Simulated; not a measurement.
# HgS: how the settings move a single-point run, part 2 of 2

Aim: see which settings change the result for HgS, by how much, and at what cost.

Reference level DFT, r2SCAN, plane waves, PAW. The steps go on from the part before.

## 9. Changing settings: dispersion rvv10

Contents of input.yaml:

```yaml
crystal:
  lattice:
    - [0.0, 2.9651863031, 2.9651863031]
    - [2.9651863031, 0.0, 2.9651863031]
    - [2.9651863031, 2.9651863031, 0.0]
  atoms:
    - { symbol: Hg, position: [0.0, 0.0, 0.0] }
    - { symbol: S, position: [0.25, 0.25, 0.25] }
kpoints:
  mp_grid: { grid: [6, 6, 6] }
hamiltonian:
  xc: r2scan
  dispersion: rvv10
scf:
  occupations: { method: fermi_dirac, width: 0.02 }
  n_extra_bands: 4
output:
  forces: true
  stress: true
  eigenvalues: true
```

Started as:

```
$ dft run input.yaml --threads 4 --pin off --max-ram 3686MiB --backend cpu --events-out ev --progress --plain --runs-dir out
```

What it wrote, cut to the lines that bear on the results:

```text
Warning: RAYON_NUM_THREADS=4 ignored (pool sized by the plan → 4); use --threads N
scf.n_extra_bands = 4 over 13 filled bands (N_el = 26.0): the run solves 17 bands
[...]
Pseudopotentials: kind: paw
Pseudopotential: Hg, paw, valence charge 20, recommended cutoff 500 eV (meta_gga), Hg.paw
Pseudopotential: S, paw, valence charge 6, recommended cutoff 500 eV (meta_gga), S.paw
Functional definition: r2SCAN+rVV10
[...]
Crystal: 2 atoms, lattice volume = 52.142 Å³
Basis set: ecut = 500 eV, 1363 PW (Γ), exchange–correlation on 144×144×144 points (64 copies of the dense FFT grid, shifted against one another)
Bands: 17, of which v1, the nominal top of the filled ones, is band 13 counted from 1 (12 counted from 0)
Symmetry: 24 space group operations
Space group: F-43m (ITA 216), of the structure as read, at distance tolerance 3.7e-5 Å
k-points: 16 of 216 (time reversal used)
[...]
SCF iter   6: F=-14730.263080 eV  HF=-14730.263080 eV  |F-HF|=4.40e-8  |Δ(HF+E_count)|=   2.43e-7  Δρ=1.06e-5  dr2=6.38e-8  dr2_τ=9.19e-9  ethr=3.85e-10  ⟨swp⟩=5.8  Hψ=1201  notcnv=0
[...]
SCF converged after 6 iterations
Free energy (F): -14730.263080 eV
[...]
E sigma→0 (E₀):  -14730.262903 eV
Entropy (-TS):   -0.000354 eV (-0.177 meV/atom)
Fermi energy:    7.427331 eV
[...]
--- Forces (eV/Å), atoms counted from 1 ---
  atom   1  Hg     0.00000000    -0.00000000     0.00000000
  atom   2  S     -0.00000000     0.00000000    -0.00000000
[...]
--- Stress (GPa, compression-positive) ---
       -1.029085      -0.000000      -0.000000
        0.000000      -1.029085       0.000000
       -0.000000       0.000000      -1.029085
  P = ⅓ Tr σ = -1.0291 GPa (-10.291 kbar)
--- Band table (eV; the first three rows and the last of 16) ---
  k-point 0: bands = ["-108.9644", "-56.8282", "-56.8282", "-56.8282", "-6.1242", "0.2849", "0.2849", "0.2849", "1.1639", "1.1639", "7.1585", "7.4135", "7.4135", "7.4135", "13.8888", "13.8888", "13.8888"]
[...]
```

Run time: 3.8 s. Hardware: 4 threads of Arm Neoverse N1, shared host; peak memory 0.53 GiB.

Changing the dispersion term moves the energy by +1.89 eV/atom, and the pressure goes from 0.0 to -1.0 GPa. Cost: 3.8 s against 2.2 s.

## 10. Variant: occupations.method gaussian, occupations.width 0.2

Contents of input.yaml:

```yaml
crystal:
  lattice:
    - [0.0, 2.9651863031, 2.9651863031]
    - [2.9651863031, 0.0, 2.9651863031]
    - [2.9651863031, 2.9651863031, 0.0]
  atoms:
    - { symbol: Hg, position: [0.0, 0.0, 0.0] }
    - { symbol: S, position: [0.25, 0.25, 0.25] }
kpoints:
  mp_grid: { grid: [6, 6, 6] }
hamiltonian:
  xc: r2scan
scf:
  occupations: { method: gaussian, width: 0.2 }
  n_extra_bands: 4
output:
  forces: true
  stress: true
  eigenvalues: true
```

Started as:

```
$ dft run input.yaml --threads 4 --pin off --max-ram 3686MiB --backend cpu --events-out ev --progress --plain --runs-dir out
```

What it wrote, cut to the lines that bear on the results:

```text
Warning: RAYON_NUM_THREADS=4 ignored (pool sized by the plan → 4); use --threads N
scf.n_extra_bands = 4 over 13 filled bands (N_el = 26.0): the run solves 17 bands
[...]
[... 4 set-up lines as earlier in the session ...]
[...]
Crystal: 2 atoms, lattice volume = 52.142 Å³
Basis set: ecut = 500 eV, 1363 PW (Γ), exchange–correlation on 128×128×128 points (64 copies of the dense FFT grid, shifted against one another)
Bands: 17, of which v1, the nominal top of the filled ones, is band 13 counted from 1 (12 counted from 0)
[... 2 set-up lines as earlier in the session ...]
k-points: 16 of 216 (time reversal used)
[...]
SCF iter   6: F=-14734.052079 eV  HF=-14734.052079 eV  |F-HF|=1.28e-8  |Δ(HF+E_count)|=   5.30e-7  Δρ=8.44e-6  dr2=1.68e-8  dr2_τ=6.36e-9  ethr=3.85e-10  ⟨swp⟩=6.9  Hψ=1303  notcnv=0
[...]
SCF converged after 6 iterations
Free energy (F): -14734.052079 eV
[...]
E sigma→0 (E₀):  -14734.051112 eV
Entropy (-TS):   -0.001934 eV (-0.967 meV/atom)
Fermi energy:    7.515403 eV
[...]
--- Forces (eV/Å), atoms counted from 1 ---
  atom   1  Hg     0.00000000     0.00000000    -0.00000000
  atom   2  S     -0.00000000    -0.00000000     0.00000000
[...]
--- Stress (GPa, compression-positive) ---
       -0.019519       0.000000      -0.000000
        0.000000      -0.019519       0.000000
       -0.000000       0.000000      -0.019519
  P = ⅓ Tr σ = -0.0195 GPa (-0.195 kbar)
--- Band table (eV; the first three rows and the last of 16) ---
  k-point 0: bands = ["-108.9534", "-56.8185", "-56.8185", "-56.8185", "-6.0988", "0.2972", "0.2972", "0.2972", "1.1730", "1.1730", "7.2164", "7.4302", "7.4302", "7.4302", "13.9324", "13.9324", "13.9324"]
[...]
```

Wall time 2.2 s (4 threads of Arm Neoverse N1, shared host); peak memory 0.45 GiB.

Changing the smearing hardly moves the energy: -0.2 meV/atom.

## 11. Changed: mp_grid.shift [0.5, 0.5, 0.5]

Contents of input.yaml:

```yaml
crystal:
  lattice:
    - [0.0, 2.9651863031, 2.9651863031]
    - [2.9651863031, 0.0, 2.9651863031]
    - [2.9651863031, 2.9651863031, 0.0]
  atoms:
    - { symbol: Hg, position: [0.0, 0.0, 0.0] }
    - { symbol: S, position: [0.25, 0.25, 0.25] }
kpoints:
  mp_grid: { grid: [6, 6, 6], shift: [0.5, 0.5, 0.5] }
hamiltonian:
  xc: r2scan
scf:
  occupations: { method: fermi_dirac, width: 0.02 }
  n_extra_bands: 4
output:
  forces: true
  stress: true
  eigenvalues: true
```

Started as:

```
$ dft run input.yaml --threads 4 --pin off --max-ram 3686MiB --backend cpu --events-out ev --progress --plain --runs-dir out
```

What it wrote, cut to the lines that bear on the results:

```text
Warning: crystal.symmetry: narrowed to the stabiliser of the k-point mesh — unitary ops 24 → 6; excluded 18 operations that carry a point of the 6×6×6 mesh (shift [0.5, 0.5, 0.5]) off the mesh (the run samples exactly the mesh kpoints.mp_grid names, as under crystal.symmetry.detect: [...]
Warning: RAYON_NUM_THREADS=4 ignored (pool sized by the plan → 4); use --threads N
scf.n_extra_bands = 4 over 13 filled bands (N_el = 26.0): the run solves 17 bands
[...]
[... 4 set-up lines as earlier in the session ...]
[...]
Crystal: 2 atoms, lattice volume = 52.142 Å³
Basis set: ecut = 500 eV, 1363 PW (Γ), exchange–correlation on 128×128×128 points (64 copies of the dense FFT grid, shifted against one another)
Bands: 17, of which v1, the nominal top of the filled ones, is band 13 counted from 1 (12 counted from 0)
Symmetry: 6 space group operations
k-points: 28 of 216 (time reversal used)
[...]
SCF iter   1: F=—  HF=-14734.054760 eV  |F-HF|=—  |Δ(HF+E_count)|=         —  Δρ=7.58e-3  dr2=2.33e-2  dr2_τ=2.46e-2  ethr=1.77e-3  ⟨swp⟩=6.3  Hψ=2581  notcnv=0
[...]
SCF iter   6: F=-14734.056589 eV  HF=-14734.056589 eV  |F-HF|=1.34e-8  |Δ(HF+E_count)|=   5.26e-7  Δρ=8.76e-6  dr2=1.85e-8  dr2_τ=6.36e-9  ethr=3.85e-10  ⟨swp⟩=6.1  Hψ=2130  notcnv=0
[...]
SCF converged after 6 iterations
Free energy (F): -14734.056589 eV
[...]
E sigma→0 (E₀):  -14734.056589 eV
Fermi energy:    7.727022 eV
[...]
--- Forces (eV/Å), atoms counted from 1 ---
  atom   1  Hg     0.00513066     0.00513066     0.00513066
  atom   2  S     -0.00512683    -0.00512683    -0.00512683
[...]
--- Stress (GPa, compression-positive) ---
       -0.063478      -0.029903      -0.029903
       -0.029903      -0.063478      -0.029903
       -0.029903      -0.029903      -0.063478
  P = ⅓ Tr σ = -0.0635 GPa (-0.635 kbar)
--- Band table (eV; the first three rows and the last of 28) ---
  k-point 0: bands = ["-108.9519", "-56.8184", "-56.8166", "-56.8166", "-6.0667", "0.3109", "0.3149", "0.3149", "1.1726", "1.1726", "6.4677", "7.3643", "7.3643", "8.0758", "13.6759", "14.0287", "14.0287"]
[...]
```

Run time: 3.3 s. Hardware: 4 threads of Arm Neoverse N1, shared host; peak memory 0.46 GiB.

Changing the k-point mesh moves the energy by -2.8 meV/atom, and a gap of 0.71 eV opens on the mesh. The energy is not variational in the mesh, so the sign tells nothing. A gap read on a mesh depends on which points the mesh holds, and a coarse mesh shifts the density too. Cost: 3.3 s against 2.2 s.

## 12. All runs together

The summary covers parts 1 to 2.

```tsv
run	ending	energy change	pressure (GPa)	gap (eV)	force (eV/Å)	cycles	time
reference	converged	0	0.0	0.00	0.00	6	2.2 s
1: spin_polarized true, initial_magnetization 0.5	converged	0.0 meV/atom	0.0	0.00	0.00	17	8.8 s
2: dr2_threshold 0.0001	converged	0.0 meV/atom	0.0	0.00	0.00	6	2.2 s
3: spin_polarized true, initial_magnetization 6.0	converged	0.0 meV/atom	0.0	0.00	0.00	17	9.3 s
4: dispersion rvv10	converged	+1.89 eV/atom (offset of the dispersion model)	-1.0	0.00	0.00	6	3.8 s
5: occupations.method gaussian, occupations.width 0.2	converged	-0.2 meV/atom (σ→0)	0.0	0.00	0.00	6	2.2 s
6: mp_grid.shift [0.5, 0.5, 0.5]	converged	-2.8 meV/atom	-0.1	0.71	0.01	6	3.3 s
```

Residual by cycle in the longest SCF loop of each run; runs are numbered as in the table. The quantity is the density residual dr2, in eV.

```tsv
cycle	reference	run 1	run 2	run 3	run 4	run 5	run 6
1	0.0229	1.09	0.0229	2.84	0.0229	0.0229	0.0233
2	0.00385	0.171	0.00385	0.836	0.00396	0.00385	0.00392
4	1.4e-5	0.0104	1.4e-5	0.0326	5.0e-6	1.4e-5	1.5e-5
5	3.1e-7	5.2e-4	3.1e-7	0.00519	2.1e-7	3.2e-7	2.9e-7
7	-	2.0e-5	-	0.00139	-	-	-
8	-	2.1e-6	-	3.2e-4	-	-	-
10	-	1.5e-7	-	4.5e-6	-	-	-
11	-	6.6e-8	-	2.7e-6	-	-	-
13	-	7.3e-10	-	5.1e-8	-	-	-
14	-	5.3e-11	-	4.2e-8	-	-	-
16	-	4.1e-13	-	4.3e-11	-	-	-
17	-	1.1e-13	-	3.6e-12	-	-	-
```

What this shows: Semilocal functionals close small gaps, so the missing gap need not be the real solid's. Of the variants the dearest is «spin_polarized true, initial_magnetization 6.0» (9.3 s), the cheapest «occupations.method gaussian, occupations.width 0.2» (2.2 s), on a shared host.
